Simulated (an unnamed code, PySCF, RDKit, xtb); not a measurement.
# CH4CdO: which of the isomers drawn lies lowest?

A sample of isomers of CH4CdO is drawn. Aim: find which of them has the lowest free energy at 298.15 K, then its properties. The sample is small against all isomers, and the most stable one of this formula need not be in it. One structure proposed beforehand is put among the starts (marked given), to see whether the search confirms or beats it.

Plan: many cheap relaxations first (GFN2-xTB), then density-functional screening, relaxation at PBE0-D4/def2-SVP, vibrations and a final energy. The numbers are computed, not measured.

1 further run of the same task is left out (set aside as unsound or not needed).

**1. Candidates**

Isomers were drawn by moving bonds and hydrogen atoms under normal valences; this is a sample, not all of them. O–O, O–halogen and N–halogen bonds and N–N–N chains are not drawn. That gives 1 candidate.

```
label         SMILES     spin
 c564  [CH3][Cd][OH]  singlet
```

Candidates are built by distance geometry, with a force field where one applies, in up to four conformers (letters a to d). 6 more come from a given structure, shaken or with two atoms exchanged.

**2. Search with GFN2-xTB**

All 8 starts are relaxed the same way. One of them, c469 (given structure with two atoms exchanged), in full:

start.xyz reads:

```xyz
7
c469
C     -1.079210     0.696090    -0.338530
Cd     1.761580    -1.346870     0.874520
O      0.907370    -0.134490    -0.420060
H     -1.779580    -0.127050    -0.473950
H     -1.282750     1.471850    -1.069020
H     -1.189110     1.100650     0.667300
H      2.661710    -1.660190     0.759740
```

Launch:

```
$ xtb start.xyz --gfn 2 --opt
```

What it wrote, shortened:

```text
* xtb version 6.7.1
[...]
          :  # basis functions                  16          :
[...]
          :  # electrons                        16          :
[...]
          :  Hamiltonian                  GFN2-xTB          :
[...]
          :  net charge                          0          :
          :  unpaired electrons                  0          :
[...]
   *** convergence criteria satisfied after 12 iterations ***
[...]
   *** GEOMETRY OPTIMIZATION CONVERGED AFTER 24 ITERATIONS ***
[...]
   *** convergence criteria satisfied after 3 iterations ***
[...]
         ::                     SUMMARY                     ::
         :::::::::::::::::::::::::::::::::::::::::::::::::::::
         :: total energy              -8.791627500705 Eh    ::
         :: gradient norm              0.000159650176 Eh/a0 ::
         :: HOMO-LUMO gap              3.663597532993 eV    ::
         ::.................................................::
         :: SCC energy                -8.853117582182 Eh    ::
         :: -> isotropic ES            0.080377746306 Eh    ::
         :: -> anisotropic ES          0.007313517861 Eh    ::
         :: -> anisotropic XC          0.002844290736 Eh    ::
         :: -> dispersion             -0.002702464064 Eh    ::
         :: repulsion energy           0.061490081476 Eh    ::
         :: add. restraining           0.000000000000 Eh    ::
         :: total charge               0.000000000000 e     ::
         :::::::::::::::::::::::::::::::::::::::::::::::::::::
[...]
         8        2.0000           -0.3749259             -10.2023 (HOMO)
         9                         -0.2402912              -6.5387 (LUMO)
[...]
     #   Z          covCN         q      C6AA      α(0)
     1   6          3.636     0.068    19.807     6.403
     2  48          1.649     0.419   191.690    26.575
     3   8          1.587    -0.479    22.480     6.398
     4   1          0.923     0.015     2.811     2.622
     5   1          0.924     0.031     2.570     2.507
     6   1          0.923     0.015     2.809     2.621
     7   1          0.898    -0.070     4.614     3.361
[...]
     #   Z sym  total        # sym  WBO       # sym  WBO       # sym  WBO
 ---------------------------------------------------------------------------
     1   6      3.972 --     3      1.019     6      0.973     4      0.972
                             5      0.971
     2  48      1.705 --     3      0.854     7      0.800
     3   8      2.090 --     1      1.019     2      0.854     7      0.173
     4   1      1.000 --     1      0.972
     5   1      0.999 --     1      0.971
     6   1      1.000 --     1      0.973
     7   1      0.995 --     2      0.800     3      0.173
 ---------------------------------------------------------------------------
[...]
molecular dipole:
                 x           y           z       tot (Debye)
 q only:        0.153      -0.622       0.650
   full:       -0.400      -0.675       0.963       3.158
molecular quadrupole (traceless):
[...]
          | TOTAL ENERGY               -8.791627500705 Eh   |
          | GRADIENT NORM               0.000159650176 Eh/α |
          | HOMO-LUMO GAP               3.663597532993 eV   |
           -------------------------------------------------
[...]
```

Hardware: 2 threads of Arm Neoverse V2, shared host.

**3. What the search left**

8 of the 8 relaxations converged; 4 ended on a minimum already found. 4 distinct structures remain:

```
label    start       SMILES after     spin  energy (kcal/mol)           note
 c469  altered    [CH3][O][CdH] ‡  singlet                0.0               
 c800  altered      [CH3][Cd][OH]  singlet               10.5               
 c839  altered  [CH2][Cd].[OH2] ‡  singlet               49.5  loosely bound
 c281  altered   [CH3].[OH][Cd] ‡  triplet               73.4     fell apart
```

‡ marks the bonded skeleton alone, with all bonds drawn single: no Lewis structure was assigned that passes a check against the bond lengths.

GFN2-xTB has no spin polarisation, so it can't rank spin states and is rough for open shells.

**4. Second filter: single points**

A choice of the minima (the low ones first, few conformers of a pattern, up to a cap) and the lowest that fell apart get a single point at r2SCAN-D4/def2-SVP on the tight-binding geometry, and one at HF/STO-3G for comparison. The lowest singlets are also tried as triplets at the same geometry (label ending in t). The first, c800:

input.yaml reads:

```yaml
crystal:
  periodic: [false, false, false]
  atoms:
    - {symbol: C, position_ang: [-1.023256, 0.665406, -0.199766]}
    - {symbol: Cd, position_ang: [0.854108, -0.357068, -0.469169]}
    - {symbol: O, position_ang: [1.690187, -1.677822, 0.730910]}
    - {symbol: H, position_ang: [-1.741320, -0.105812, 0.079815]}
    - {symbol: H, position_ang: [-1.381408, 1.199471, -1.073425]}
    - {symbol: H, position_ang: [-0.901628, 1.361924, 0.629206]}
    - {symbol: H, position_ang: [2.534170, -2.085234, 0.524118]}
basis:
  gaussian:
    orbitals: def2-SVP
hamiltonian:
  xc: r2scan
  dispersion: d4
scf:
  lower_state_search: off
output: {orbitals: {seedname: orbitals}}
```

Launch:

```
$ dft run input.yaml --threads 2 --pin off --max-ram 5220MiB --events-out events.jsonl --progress --plain --runs-dir runs
```

What it wrote, shortened:

```text
Warning: RAYON_NUM_THREADS=2 ignored (pool sized by the plan → 2); use --threads N
Functional definition: r2SCAN
  name "r2SCAN"
[...]
841 factors; their error is unknown
[...]
mean field -7709.95036235 eV, -283.3354498245 hartree, gradient 1.4e-6 eV, S^2 0.000000; 0 other end points of the search recorded, 0 dependent functions left out
reference -7709.95037546 eV, -283.3354503061 hartree; 19, 19 occupied and 60, 60 virtual orbitals, 841 factors
Total energy: -7709.97275070 eV, -283.3362725810 hartree
Checks for a lower state left out: stability, starts, cluster_reference, orbital_swaps, neighbouring_geometries, increment
```

Wall time 1.3 s (2 threads of Arm Neoverse V2, shared host).

Relative energies in kcal/mol, each column from its lowest structure that stays in one piece:

```
label             SMILES     spin  GFN2-xTB  HF/STO-3G  r2SCAN-D4/def2-SVP
 c800      [CH3][Cd][OH]  singlet      10.5        0.0                 0.0
 c469    [CH3][O][CdH] ‡  singlet       0.0        2.8                12.3
 c281   [CH3].[OH][Cd] ‡  triplet      73.4       82.4                47.3
 c839  [CH2][Cd].[OH2] ‡  singlet      49.5      123.7                52.8
c839t  [CH2][Cd].[OH2] ‡  triplet         –          –                66.6
c800t      [CH3][Cd][OH]  triplet         –          –                75.0
c469t    [CH3][O][CdH] ‡  triplet         –          –                93.1
```

‡ marks the bonded skeleton alone, with all bonds drawn single: no Lewis structure was assigned that passes a check against the bond lengths.

**5. Refinement at PBE0-D4/def2-SVP**

3 candidates are relaxed at PBE0-D4/def2-SVP (chosen among the lowest in one piece). The first, c800:

input.yaml reads:

```yaml
basis:
  gaussian:
    orbitals: def2-SVP
crystal:
  periodic: [false, false, false]
  atoms:
    - symbol: C
      position_ang: [-1.023256, 0.665406, -0.199766]
    - symbol: Cd
      position_ang: [0.854108, -0.357068, -0.469169]
    - symbol: O
      position_ang: [1.690187, -1.677822, 0.730910]
    - symbol: H
      position_ang: [-1.741320, -0.105812, 0.079815]
    - symbol: H
      position_ang: [-1.381408, 1.199471, -1.073425]
    - symbol: H
      position_ang: [-0.901628, 1.361924, 0.629206]
    - symbol: H
      position_ang: [2.534170, -2.085234, 0.524118]
hamiltonian:
  xc: {name: PBE0}
  dispersion: d4
scf:
  lower_state_search: off
relax:
  f_tol: 0.003
```

Launch:

```
$ dft run input.yaml --threads 2 --pin off --max-ram 5220MiB --events-out events.jsonl --progress --plain --runs-dir runs
```

What it wrote, shortened:

```text
Warning: RAYON_NUM_THREADS=2 ignored (pool sized by the plan → 2); use --threads N
[...]
Functional definition: PBE0
  name "PBE0"
[...]
863 factors; integrals over basis functions are off by at most 2.5e-4 eV
[...]
mean field -7706.35289620 eV, -283.2032453817 hartree, gradient 3.7e-6 eV, S^2 0.000000; 0 other end points of the search recorded, 0 dependent functions left out
[...]
reference -7706.35292784 eV, -283.2032465444 hartree; 19, 19 occupied and 60, 60 virtual orbitals, 863 factors
relax step   1: F+E_penalty+E_count = -7706.43299858 eV  Δ(F+E_penalty+E_count) = +0.000e0 eV  max|allowed force component| = 1.068e0 eV/Å  Δτ_max = 0.0000 Å  (16 SCF iters, accepted)
[...]
relax step   3: F+E_penalty+E_count = -7706.83495089 eV  Δ(F+E_penalty+E_count) = -1.579e-1 eV  max|allowed force component| = 5.647e-1 eV/Å  Δτ_max = 0.1968 Å  (20 SCF iters, accepted)
[...]
relax step  11: F+E_penalty+E_count = -7707.05358501 eV  Δ(F+E_penalty+E_count) = -5.725e-7 eV  max|allowed force component| = 2.446e-4 eV/Å  Δτ_max = 0.0011 Å  (13 SCF iters, accepted)
Total energy: -7707.05361638 eV, -283.2289963736 hartree
Atom 0 at    -1.068484     0.668034    -0.159306 Å, force     0.000033    -0.000042     0.000068 eV/Å
Atom 1 at     0.529052    -0.608692     0.263032 Å, force     0.000030    -0.000007     0.000024 eV/Å
Atom 2 at     1.991301    -1.833870     0.762064 Å, force    -0.000168     0.000245    -0.000005 eV/Å
Atom 3 at    -2.024888     0.137717    -0.043911 Å, force     0.000075    -0.000046    -0.000040 eV/Å
Atom 4 at    -0.994507     1.034695    -1.193478 Å, force     0.000062    -0.000020     0.000041 eV/Å
Atom 5 at    -1.059119     1.532597     0.520115 Å, force     0.000004    -0.000043    -0.000018 eV/Å
Atom 6 at     2.657497    -1.929616     0.073173 Å, force    -0.000036    -0.000086    -0.000070 eV/Å
Dipole moment:    -0.116171     0.237187    -0.316816 e Å
Checks for a lower state left out: stability, starts, cluster_reference, orbital_swaps, neighbouring_geometries, increment
```

Run time: 15 s. Hardware: 2 threads of Arm Neoverse V2, shared host.

Energy change by step (eV): 0.0000, -0.2440, -0.4020, -0.5351, -0.6082, -0.5036, -0.6182, -0.6205, -0.6206, -0.6206, -0.6206.

After the run. Bond lengths: C1–Cd2 2.088 Å, Cd2–O3 1.972 Å, C1–H4 1.100 Å, C1–H5 1.100 Å, C1–H6 1.100 Å, O3–H7 0.963 Å. Angles: C1–Cd2–O3 176.7°, Cd2–C1–H4 110.4°, Cd2–C1–H5 110.0°, Cd2–C1–H6 110.4°, Cd2–O3–H7 113.2°, H4–C1–H5 108.5°, H4–C1–H6 108.8°, H5–C1–H6 108.6°.

**6. After refinement**

```
label     spin  r2SCAN-D4/def2-SVP (kcal/mol)  PBE0-D4/def2-SVP, relaxed (kcal/mol)  time
 c800  singlet                            0.0                                   0.0  15 s
 c469  singlet                           12.3                                  13.3  11 s
 c839  singlet                           52.8                                  65.7  26 s
```

c800: Bond lengths: C1–Cd2 2.088 Å, Cd2–O3 1.972 Å, C1–H4 1.100 Å, C1–H5 1.100 Å, C1–H6 1.100 Å, O3–H7 0.963 Å. Angles: C1–Cd2–O3 176.7°, Cd2–C1–H4 110.4°, Cd2–C1–H5 110.0°, Cd2–C1–H6 110.4°, Cd2–O3–H7 113.2°, H4–C1–H5 108.5°, H4–C1–H6 108.8°, H5–C1–H6 108.6°.

c469: Bond lengths: C1–O3 1.386 Å, Cd2–O3 1.968 Å, C1–H4 1.111 Å, C1–H5 1.107 Å, C1–H6 1.111 Å, Cd2–H7 1.643 Å. Angles: C1–O3–Cd2 127.8°, O3–C1–H4 114.0°, O3–C1–H5 109.6°, O3–C1–H6 114.0°, O3–Cd2–H7 175.3°, H4–C1–H5 106.1°, H4–C1–H6 106.5°, H5–C1–H6 106.2°.

c839: Bond lengths: C1–Cd2 2.167 Å, O3–H4 0.964 Å, C1–H5 1.113 Å, O3–H6 0.999 Å, C1–H7 1.112 Å. Angles: Cd2–C1–H5 104.4°, Cd2–C1–H7 105.2°, H5–C1–H7 104.6°, H4–O3–H6 105.1°.

**7. Harmonic analysis of the finalists**

The lowest few in one piece go on as finalists. Harmonic vibrations at PBE0-D4/def2-SVP test each finalist and give the zero-point energy and the thermal terms. The first, c800:

input.yaml reads:

```yaml
crystal:
  periodic: [false, false, false]
  atoms:
    - symbol: C
      position_ang: [-1.068484, 0.668034, -0.159306]
    - symbol: Cd
      position_ang: [0.529052, -0.608692, 0.263032]
    - symbol: O
      position_ang: [1.991301, -1.833870, 0.762064]
    - symbol: H
      position_ang: [-2.024888, 0.137717, -0.043911]
    - symbol: H
      position_ang: [-0.994507, 1.034695, -1.193478]
    - symbol: H
      position_ang: [-1.059119, 1.532597, 0.520115]
    - symbol: H
      position_ang: [2.657497, -1.929616, 0.073173]
basis:
  gaussian: {orbitals: def2-SVP}
hamiltonian: {xc: {name: PBE0}, dispersion: d4}
scf: {lower_state_search: "off"}
phonons: {}
```

Launch:

```
$ dft run input.yaml --threads 2 --pin off --max-ram 5220MiB --events-out events.jsonl --progress --plain --runs-dir runs
```

What it wrote, shortened:

```text
Warning: RAYON_NUM_THREADS=2 ignored (pool sized by the plan → 2); use --threads N
[... 2 set-up lines as earlier in the session ...]
[...]
864 factors; integrals over basis functions are off by at most 3.5e-4 eV
[...]
mean field -7706.97578848 eV, -283.2261362510 hartree, gradient 6.0e-6 eV, S^2 0.000000; 0 other end points of the search recorded, 0 dependent functions left out
[...]
reference -7706.97582009 eV, -283.2261374123 hartree; 19, 19 occupied and 60, 60 virtual orbitals, 864 factors
[...]
864 factors; integrals over basis functions are off by at most 3.5e-4 eV
mean field -7706.97565383 eV, -283.2261313025 hartree, gradient 1.4e-6 eV, S^2 0.000000; 0 other end points of the search recorded, 0 dependent functions left out
[...]
reference -7706.97568543 eV, -283.2261324637 hartree; 19, 19 occupied and 60, 60 virtual orbitals, 864 factors
[...]
864 factors; integrals over basis functions are off by at most 3.5e-4 eV
[...]
Total energy: -7707.05362605 eV, -283.2289967289 hartree
Atom 0 at    -1.068484     0.668034    -0.159306 Å, force     0.000036    -0.000047     0.000032 eV/Å
Atom 1 at     0.529052    -0.608692     0.263032 Å, force     0.000035     0.000001     0.000040 eV/Å
Atom 2 at     1.991301    -1.833870     0.762064 Å, force    -0.000155     0.000239    -0.000028 eV/Å
Atom 3 at    -2.024888     0.137717    -0.043911 Å, force     0.000084    -0.000035    -0.000039 eV/Å
Atom 4 at    -0.994507     1.034695    -1.193478 Å, force     0.000053    -0.000031     0.000054 eV/Å
Atom 5 at    -1.059119     1.532597     0.520115 Å, force    -0.000001    -0.000044    -0.000004 eV/Å
Atom 6 at     2.657497    -1.929616     0.073173 Å, force    -0.000052    -0.000084    -0.000056 eV/Å
Dipole moment:    -0.116171     0.237188    -0.316816 e Å
Vibrations: 22.21 138.03 138.36 506.64 619.39 692.91 715.36 747.84 1187.28 1430.72 1431.48 3067.01 3180.06 3182.11 3899.64 cm⁻¹, zero-point energy 1.299295 eV
Checks for a lower state left out: stability, starts, cluster_reference, orbital_swaps, neighbouring_geometries, increment
```

Run time: 44 s. Hardware: 2 threads of Arm Neoverse V2, shared host.

**8. Thermal terms of the finalists**

At 298.15 K and 1 atm, ideal gas, rigid rotor and harmonic oscillator:

```
label             SMILES     spin  point group  lowest mode (cm⁻¹)  zero-point (kcal/mol)  G − E (kcal/mol)
 c800      [CH3][Cd][OH]  singlet           C1                  22                   30.0              11.0
 c469    [CH3][O][CdH] ‡  singlet           Cs                 105                   29.5              11.5
 c839  [CH2][Cd].[OH2] ‡  singlet           C1                 148                   29.1              10.0
```

Chiral structures get −RT ln 2 for their mirror image.

‡ marks the bonded skeleton alone, with all bonds drawn single: no Lewis structure was assigned that passes a check against the bond lengths.

**9. Energies at the top level**

Each finalist gets a single point at CCSD(T)/def2-TZVP.

c800, CCSD(T)/def2-TZVP:

input.yaml reads:

```yaml
crystal:
  periodic: [false, false, false]
  atoms:
    - {symbol: C, position_ang: [-1.068484, 0.668034, -0.159306]}
    - {symbol: Cd, position_ang: [0.529052, -0.608692, 0.263032]}
    - {symbol: O, position_ang: [1.991301, -1.833870, 0.762064]}
    - {symbol: H, position_ang: [-2.024888, 0.137717, -0.043911]}
    - {symbol: H, position_ang: [-0.994507, 1.034695, -1.193478]}
    - {symbol: H, position_ang: [-1.059119, 1.532597, 0.520115]}
    - {symbol: H, position_ang: [2.657497, -1.929616, 0.073173]}
basis:
  gaussian:
    orbitals: def2-TZVP
correlation:
  method: ccsd_t
  frozen_orbitals: {H: 0, Cd: 0, O: 1, C: 1}
```

Launch:

```
$ dft run input.yaml --threads 2 --pin off --max-ram 5220MiB --events-out events.jsonl --progress --plain --runs-dir runs
```

What it wrote, shortened:

```text
Warning: RAYON_NUM_THREADS=2 ignored (pool sized by the plan → 2); use --threads N
Functional definition: HF
  name "HF"
[...]
976 factors; integrals over basis functions are off by at most 1.4e-3 eV
[...]
mean field -7672.37529832 eV, -281.9545916906 hartree, gradient 8.1e-6 eV, S^2 0.000000; 0 other end points of the search recorded, 0 dependent functions left out
2 core orbitals not correlated: weight in the atoms' cores, before any rotation towards them, 1.000 or more for the frozen orbitals, at most 0.000 for the correlated occupied ones
reference -7672.37529832 eV, -281.9545916906 hartree; 17, 17 occupied and 107, 107 virtual orbitals, 976 factors
second order -25.65185241 eV of doubles, -0.00000000 eV of singles
cycle   1  -24.64401246 eV  change     1.0e0 eV  update   1.2e-1
[...]
cycle  11  -25.31132981 eV  change    4.0e-5 eV  update   9.1e-6
perturbative correction -0.71623085 eV, -0.0263209983 hartree
Total energy: -7698.40285899 eV, -282.9110869029 hartree
```

Run time: 33 s. Hardware: 2 threads of Arm Neoverse V2, shared host; peak memory 0.84 GiB.

**10. c469 at CCSD(T)/def2-TZVP**

input.yaml reads:

```yaml
crystal:
  periodic: [false, false, false]
  atoms:
    - symbol: C
      position_ang: [-0.886780, 0.585235, -0.280590]
    - symbol: Cd
      position_ang: [1.621918, -0.963711, 0.388409]
    - symbol: O
      position_ang: [0.441779, 0.299603, -0.552405]
    - symbol: H
      position_ang: [-1.564977, -0.289970, -0.374544]
    - symbol: H
      position_ang: [-1.258080, 1.341207, -0.999605]
    - symbol: H
      position_ang: [-1.058937, 1.010470, 0.731489]
    - symbol: H
      position_ang: [2.705086, -1.982845, 1.087246]
basis:
  gaussian:
    orbitals: def2-TZVP
total_charge: 0
correlation:
  method: ccsd_t
  frozen_orbitals: {H: 0, Cd: 0, O: 1, C: 1}
```

Launch:

```
$ dft run input.yaml --threads 2 --pin off --max-ram 5220MiB --events-out events.jsonl --progress --plain --runs-dir runs
```

What it wrote, shortened:

```text
Warning: RAYON_NUM_THREADS=2 ignored (pool sized by the plan → 2); use --threads N
[... 2 set-up lines as earlier in the session ...]
[...]
979 factors; integrals over basis functions are off by at most 1.1e-3 eV
[...]
mean field -7671.81688950 eV, -281.9340705448 hartree, gradient 8.0e-6 eV, S^2 0.000000; 0 other end points of the search recorded, 0 dependent functions left out
2 core orbitals not correlated: weight in the atoms' cores, before any rotation towards them, 1.000 or more for the frozen orbitals, at most 0.000 for the correlated occupied ones
reference -7671.81688950 eV, -281.9340705448 hartree; 17, 17 occupied and 107, 107 virtual orbitals, 979 factors
second order -25.22344333 eV of doubles, -0.00000000 eV of singles
cycle   1  -24.32960840 eV  change    8.9e-1 eV  update   1.2e-1
[...]
cycle  11  -25.03431547 eV  change    3.3e-5 eV  update   1.0e-5
perturbative correction -0.69564265 eV, -0.0255643958 hartree
Total energy: -7697.54684762 eV, -282.8796290653 hartree
```

It took 33 s on 2 threads of Arm Neoverse V2, shared host; peak memory 0.85 GiB.

For c839 the log finds that unrestricted Hartree-Fock orbitals lie lower, a sign to watch the closed-shell reference there.

**11. Putting it together**

Energies in kcal/mol from c800; G adds the thermal terms to the CCSD(T)/def2-TZVP energy. The columns left of the relaxed level are at the tight-binding geometries.

```
label             SMILES     spin  GFN2-xTB  HF/STO-3G  r2SCAN-D4/def2-SVP  PBE0-D4/def2-SVP  HF/def2-TZVP  MP2/def2-TZVP  CCSD(T)/def2-TZVP     G  share at equilibrium     T1
 c800      [CH3][Cd][OH]  singlet       0.0        0.0                 0.0               0.0           0.0            0.0                0.0   0.0               100.0 %  0.014
 c469    [CH3][O][CdH] ‡  singlet     -10.5        2.8                12.3              13.3          12.9           22.8               19.7  20.2               < 0.1 %  0.015
 c839  [CH2][Cd].[OH2] ‡  singlet      39.0      123.7                52.8              65.7          71.3           69.1               64.2  63.2               < 0.1 %  0.017
```

‡ marks the bonded skeleton alone, with all bonds drawn single: no Lewis structure was assigned that passes a check against the bond lengths.

Lowest found: c800, `[CH3][Cd][OH]`, a singlet of point group C1. Bond lengths: C1–Cd2 2.088 Å, Cd2–O3 1.972 Å, C1–H4 1.100 Å, C1–H5 1.100 Å, C1–H6 1.100 Å, O3–H7 0.963 Å. Angles: C1–Cd2–O3 176.7°, Cd2–C1–H4 110.4°, Cd2–C1–H5 110.0°, Cd2–C1–H6 110.4°, Cd2–O3–H7 113.2°, H4–C1–H5 108.5°, H4–C1–H6 108.8°, H5–C1–H6 108.6°.

```xyz
7

C    -1.0685    0.6680   -0.1593
Cd    0.5291   -0.6087    0.2630
O     1.9913   -1.8339    0.7621
H    -2.0249    0.1377   -0.0439
H    -0.9945    1.0347   -1.1935
H    -1.0591    1.5326    0.5201
H     2.6575   -1.9296    0.0732
```

(Continued in part 2 of 2.)
